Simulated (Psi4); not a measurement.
# SiCl4 (silicon tetrachloride): TPSSh/cc-pVDZ, part 2 of 2

Psi4 1.11. Earlier steps stand in the parts before.

### Step 3. The distorted shape: energy and gradient at TPSSh/cc-pVDZ

cl4si.py

```python
import psi4

psi4.set_memory('1600 MB')
psi4.set_num_threads(1)
psi4.core.set_output_file('psi4.out', False)

geom = psi4.geometry("""
Cl    -1.621766    -2.374939     2.229344
Si    -0.649166    -2.302039     0.458744
Cl     0.996234    -3.473239     0.545144
Cl    -1.871266    -2.964239    -1.009056
Cl     0.559300     1.891400    -0.397500
units angstrom
symmetry c1
""")

psi4.set_options({
    'reference': 'rks',
    'puream': True,
    'e_convergence': 1e-09,
    'd_convergence': 1e-08,
    'scf_type': 'pk',
    'dft_radial_points': 99,
    'dft_spherical_points': 590,
})

result = psi4.gradient("tpssh/cc-pVDZ")
print('gradient / Eh bohr^-1')
print(result.np.round(6))
```

The run is started by

```console
python cl4si.py
```

psi4.out:

```text
gradient() will perform analytic gradient computation.

   => Loading Basis Set <=

    Name: CC-PVDZ
    Role: ORBITAL
    Keyword: BASIS

         ---------------------------------------------------------
                                   SCF
                              RKS Reference
                        1 Threads,   1525 MiB Core
         ---------------------------------------------------------

  ==> Geometry <==

    Molecular point group: c1
    Full point group: C1

    Geometry (in Angstrom), charge = 0, multiplicity = 1:

       Center              X                  Y                   Z               Mass
    ------------   -----------------  -----------------  -----------------  -----------------
         CL          -1.109924741037    -0.549382055946     1.867899764176    34.968852682000
         SI          -0.137324741037    -0.476482055946     0.097299764176    27.976926534650
         CL           1.508075258963    -1.647682055946     0.183699764176    34.968852682000
         CL          -1.359424741037    -1.138682055946    -1.370500235824    34.968852682000
         CL           1.071141258963     3.716956944054    -0.758944235824    34.968852682000

  Running in c1 symmetry.

  Rotational constants: A =      0.04424  B =      0.01901  C =      0.01901 [cm^-1]
  Rotational constants: A =   1326.27476  B =    569.80725  C =    569.80068 [MHz]
  Nuclear repulsion =  438.174539509258523

  Charge       = 0
  Multiplicity = 1
  Electrons    = 82
  Nalpha       = 41
  Nbeta        = 41

  ==> Algorithm <==

  SCF Algorithm Type is PK.
  DIIS enabled.
  MOM disabled.
  Fractional occupation disabled.
  Guess Type is SAD.
  Energy threshold   = 1.00e-09
  Density threshold  = 1.00e-08
  Integral threshold = 1.00e-12

  ==> Primary Basis <==

  Basis Set: CC-PVDZ
    Blend: CC-PVDZ
    Number of shells: 40
    Number of basis functions: 90
    Number of Cartesian functions: 95
    Spherical Harmonics?: true
    Max angular momentum: 2

  ==> DFT Potential <==

   => LibXC <=

    Version 7.1.2

   => Composite Functional: TPSSH <=

    TPSSh Hyb-GGA Exchange-Correlation Functional

    Deriv               =              1
    GGA                 =           TRUE
    Meta                =           TRUE

    Exchange Hybrid     =           TRUE
    MP2 Hybrid          =          FALSE

   => Exchange Functionals <=

    0.9000   Tao, Perdew, Staroverov & Scuseria

   => Exact (HF) Exchange <=

    0.1000               HF

   => Correlation Functionals <=

    1.0000   Tao, Perdew, Staroverov & Scuseria

   => LibXC Density Thresholds  <==

    XC_HYB_MGGA_XC_TPSSH:  1.00E-15

   => Molecular Quadrature <=

    Radial Scheme          =       TREUTLER
    Pruning Scheme         =           NONE
    Nuclear Scheme         =       TREUTLER

    Blocking Scheme        =         OCTREE
    BS radius alpha        =              1
    Pruning alpha          =              1
    Radial Points          =             99
    Spherical Points       =            590
    Total Points           =         270732
    Total Blocks           =           2103
    Max Points             =            256
    Max Functions          =             90
    Weights Tolerance      =       1.00E-15

  ==> Integral Setup <==

  Using in-core PK algorithm.
   Calculation information:
      Number of atoms:                   5
      Number of AO shells:              40
      Number of primitives:            250
      Number of atomic orbitals:        95
      Number of basis functions:        90

      Integral cutoff                 1.00e-12
      Number of threads:                 1

  Performing in-core PK
  Using 16773120 doubles for integral storage.
  We computed 228598 shell quartets total.
  Whereas there are 336610 unique shell quartets.

  ==> DiskJK: Disk-Based J/K Matrices <==

    J tasked:                  Yes
    K tasked:                  Yes
    wK tasked:                  No
    Memory [MiB]:              500
    Schwarz Cutoff:          1E-12

  Cached 50.0% of DFT collocation blocks in 0.624 [GiB].

  Minimum eigenvalue in the overlap matrix is 1.3805015863E-02.
  Reciprocal condition number of the overlap matrix is 4.2424254764E-03.
    Using symmetric orthogonalization.

  ==> Pre-Iterations <==

  SCF Guess: Superposition of Atomic Densities via on-the-fly atomic UHF (no occupation information).

   -------------------------
    Irrep   Nso     Nmo
   -------------------------
     A         90      90
   -------------------------
    Total      90      90
   -------------------------

  ==> Iterations <==

                        Total Energy        Delta E     RMS |[F,P]|

   @RKS iter SAD: -2130.35069096229108   -2.13035e+03   0.00000e+00
   @RKS iter   1: -2130.19957731919749    1.51114e-01   4.90611e-03 DIIS/ADIIS
   @RKS iter   2: -2121.88642169166906    8.31316e+00   1.72364e-02 DIIS/ADIIS
   @RKS iter   3: -2130.37480788675703   -8.48839e+00   2.49239e-03 DIIS/ADIIS
   @RKS iter   4: -2130.14355629988722    2.31252e-01   4.72295e-03 DIIS/ADIIS
   @RKS iter   5: -2130.26457504983955   -1.21019e-01   3.77203e-03 DIIS/ADIIS
   @RKS iter   6: -2130.25008686511183    1.44882e-02   3.92750e-03 DIIS/ADIIS
   @RKS iter   7: -2130.24700150469471    3.08536e-03   3.91418e-03 DIIS/ADIIS
   @RKS iter   8: -2130.40219279462144   -1.55191e-01   2.94311e-04 DIIS/ADIIS
   @RKS iter   9: -2130.40190933056647    2.83464e-04   3.33549e-04 DIIS/ADIIS
   @RKS iter  10: -2130.40273970419048   -8.30374e-04   1.66746e-04 DIIS/ADIIS
   @RKS iter  11: -2130.40298570064533   -2.45996e-04   4.51946e-05 DIIS
   @RKS iter  12: -2130.40300318314212   -1.74825e-05   1.49659e-05 DIIS
   @RKS iter  13: -2130.40300532056426   -2.13742e-06   1.42346e-06 DIIS
   @RKS iter  14: -2130.40300533808659   -1.75223e-08   3.83652e-07 DIIS
   @RKS iter  15: -2130.40300533948539   -1.39880e-09   2.11349e-08 DIIS
   @RKS iter  16: -2130.40300533948994   -4.54747e-12   1.27525e-08 DIIS
   @RKS iter  17: -2130.40300533948948    4.54747e-13   6.48962e-09 DIIS
  Energy and wave function converged.

  ==> Post-Iterations <==

   Electrons on quadrature grid:
      Ntotal   =   81.9999998650 ; deviation = -1.350e-07

    Orbital Energies [Eh]
    ---------------------

    Doubly Occupied:

       1A   -101.455364     2A   -101.455362     3A   -101.455359
       4A   -101.333083     5A    -66.188089     6A     -9.448511
       7A     -9.448467     8A     -9.448463     9A     -9.319235
      10A     -7.195057    11A     -7.195052    12A     -7.195049
      13A     -7.188022    14A     -7.188019    15A     -7.188015
      16A     -7.187172    17A     -7.187168    18A     -7.187165
      19A     -7.068966    20A     -7.057907    21A     -7.057907
      22A     -5.395140    23A     -3.743580    24A     -3.743219
      25A     -3.743219    26A     -0.905750    27A     -0.868219
      28A     -0.868213    29A     -0.704069    30A     -0.568230
      31A     -0.469327    32A     -0.469324    33A     -0.425610
      34A     -0.395529    35A     -0.395526    36A     -0.373609
      37A     -0.373606    38A     -0.359621    39A     -0.255242
      40A     -0.241617    41A     -0.241617

    Virtual:

      42A     -0.226394    43A     -0.042054    44A     -0.027818
      45A     -0.027815    46A      0.151004    47A      0.191464
      48A      0.191468    49A      0.223189    50A      0.223192
      51A      0.227710    52A      0.298534    53A      0.316676
      54A      0.316677    55A      0.479704    56A      0.479707
      57A      0.483546    58A      0.510214    59A      0.533820
      60A      0.533822    61A      0.545871    62A      0.602641
      63A      0.602642    64A      0.615172    65A      0.615175
      66A      0.626878    67A      0.640244    68A      0.648225
      69A      0.648229    70A      0.654394    71A      0.686259
      72A      0.689733    73A      0.689745    74A      0.689748
      75A      0.728059    76A      0.728069    77A      0.768450
      78A      0.771811    79A      0.771811    80A      0.783139
      81A      0.787830    82A      0.787831    83A      0.799707
      84A      0.799713    85A      0.902320    86A      0.937254
      87A      0.937260    88A      1.217205    89A      1.217219
      90A      1.254948

    Final Occupation by Irrep:
              A
    DOCC [    41 ]
    NA   [    41 ]
    NB   [    41 ]

  @RKS Final Energy: -2130.40300533948948

   => Energetics <=

    Nuclear Repulsion Energy =            438.1745395092585227
    One-Electron Energy =               -3814.8827404066892086
    Two-Electron Energy =                1367.2519483303744892
    DFT Exchange-Correlation Energy =    -120.9467527724331148
    Empirical Dispersion Energy =           0.0000000000000000
    VV10 Nonlocal Energy =                  0.0000000000000000
    Total Energy =                      -2130.4030053394894821

Computation Completed

Properties will be evaluated at   0.000000,   0.000000,   0.000000 [a0]

Properties computed using the SCF density matrix

 Multipole Moments:

 ------------------------------------------------------------------------------------
     Multipole            Electronic (a.u.)      Nuclear  (a.u.)        Total (a.u.)
 ------------------------------------------------------------------------------------

 L = 1.  Multiply by 2.5417464519 to convert [e a0] to [Debye]
 Dipole X            :         -0.6461225           -0.1035698           -0.7496923
 Dipole Y            :         -2.2418785           -0.3593609           -2.6012394
 Dipole Z            :          0.4578194            0.0733831            0.5312025
 Magnitude           :                                                    2.7587426

 ------------------------------------------------------------------------------------

	total time  =         37 seconds =       0.62 minutes

         ------------------------------------------------------------
                                   SCF GRAD
         ------------------------------------------------------------

  ==> Geometry <==

    Molecular point group: c1
    Full point group: C1

    Geometry (in Angstrom), charge = 0, multiplicity = 1:

       Center              X                  Y                   Z               Mass
    ------------   -----------------  -----------------  -----------------  -----------------
         CL          -1.109924741037    -0.549382055946     1.867899764176    34.968852682000
         SI          -0.137324741037    -0.476482055946     0.097299764176    27.976926534650
         CL           1.508075258963    -1.647682055946     0.183699764176    34.968852682000
         CL          -1.359424741037    -1.138682055946    -1.370500235824    34.968852682000
         CL           1.071141258963     3.716956944054    -0.758944235824    34.968852682000

  Nuclear repulsion =  438.174539509258523

  ==> Basis Set <==

  Basis Set: CC-PVDZ
    Blend: CC-PVDZ
    Number of shells: 40
    Number of basis functions: 90
    Number of Cartesian functions: 95
    Spherical Harmonics?: true
    Max angular momentum: 2

  ==> DirectJKGrad: Integral-Direct SCF Gradients <==

    Gradient:                    1
    J tasked:                  Yes
    K tasked:                  Yes
    wK tasked:                  No
    Integrals threads:           1
    Schwarz Cutoff:          1E-12

  ==> DFT Potential <==

   => LibXC <=

    Version 7.1.2

   => Composite Functional: TPSSH <=

    TPSSh Hyb-GGA Exchange-Correlation Functional

    Deriv               =              1
    GGA                 =           TRUE
    Meta                =           TRUE

    Exchange Hybrid     =           TRUE
    MP2 Hybrid          =          FALSE

   => Exchange Functionals <=

    0.9000   Tao, Perdew, Staroverov & Scuseria

   => Exact (HF) Exchange <=

    0.1000               HF

   => Correlation Functionals <=

    1.0000   Tao, Perdew, Staroverov & Scuseria

   => LibXC Density Thresholds  <==

    XC_HYB_MGGA_XC_TPSSH:  1.00E-15

   => Molecular Quadrature <=

    Radial Scheme          =       TREUTLER
    Pruning Scheme         =           NONE
    Nuclear Scheme         =       TREUTLER

    Blocking Scheme        =         OCTREE
    BS radius alpha        =              1
    Pruning alpha          =              1
    Radial Points          =             99
    Spherical Points       =            590
    Total Points           =         270732
    Total Blocks           =           2103
    Max Points             =            256
    Max Functions          =             90
    Weights Tolerance      =       1.00E-15

  -Total Gradient:
     Atom            X                  Y                   Z
    ------   -----------------  -----------------  -----------------
       1        0.005347510515    -0.006120487361    -0.011867925217
       2       -0.001869780451    -0.006453111081     0.001340945635
       3       -0.014194534988     0.002072263904     0.000712594407
       4        0.007199327928    -0.001720179062     0.012305507329
       5        0.003522411821     0.012222683445    -0.002495816993

	total time  =         45 seconds =       0.75 minutes
```

On the terminal:

```text
gradient / Eh bohr^-1
[[ 0.005348 -0.00612  -0.011868]
 [-0.00187  -0.006453  0.001341]
 [-0.014195  0.002072  0.000713]
 [ 0.007199 -0.00172   0.012306]
 [ 0.003522  0.012223 -0.002496]]
```

It took 83 s on 1 thread of Intel Xeon 6975P-C (Granite Rapids), shared host; peak memory 1.1 GiB.

### Step 4. What came out

The summary covers parts 1 to 2.

At TPSSh/cc-pVDZ:

```
                                                           quantity           value
                                          first shape: total energy  -2130.57527 Eh
                                         first shape: dipole moment          0.00 D
                                           first shape: HOMO energy        -8.76 eV
                                           first shape: LUMO energy        -0.93 eV
                                         first shape: HOMO–LUMO gap         7.83 eV
                                      distorted shape: total energy  -2130.40301 Eh
                                     distorted shape: dipole moment          7.01 D
                                       distorted shape: HOMO energy        -6.57 eV
                                       distorted shape: LUMO energy        -6.16 eV
                                     distorted shape: HOMO–LUMO gap         0.41 eV
                          distorted shape: largest force on an atom      0.740 eV/Å
energy change with the Si2–Cl5 bond stretched from 2.021 to 4.447 Å        4.687 eV
```

One bond (distorted shape) is far stretched, which a spin-restricted single reference describes badly; a broken-symmetry solution may lie lower. With the Si2–Cl5 bond stretched from 2.021 to 4.447 Å the energy rises by 4.69 eV (108 kcal/mol). The first shape isn't relaxed at this level, so the change isn't measured from a minimum. A restricted reference can't describe the breaking bond well at this length. Mulliken charges (first shape) run from -0.15 on Cl3 to +0.58 on Si2.
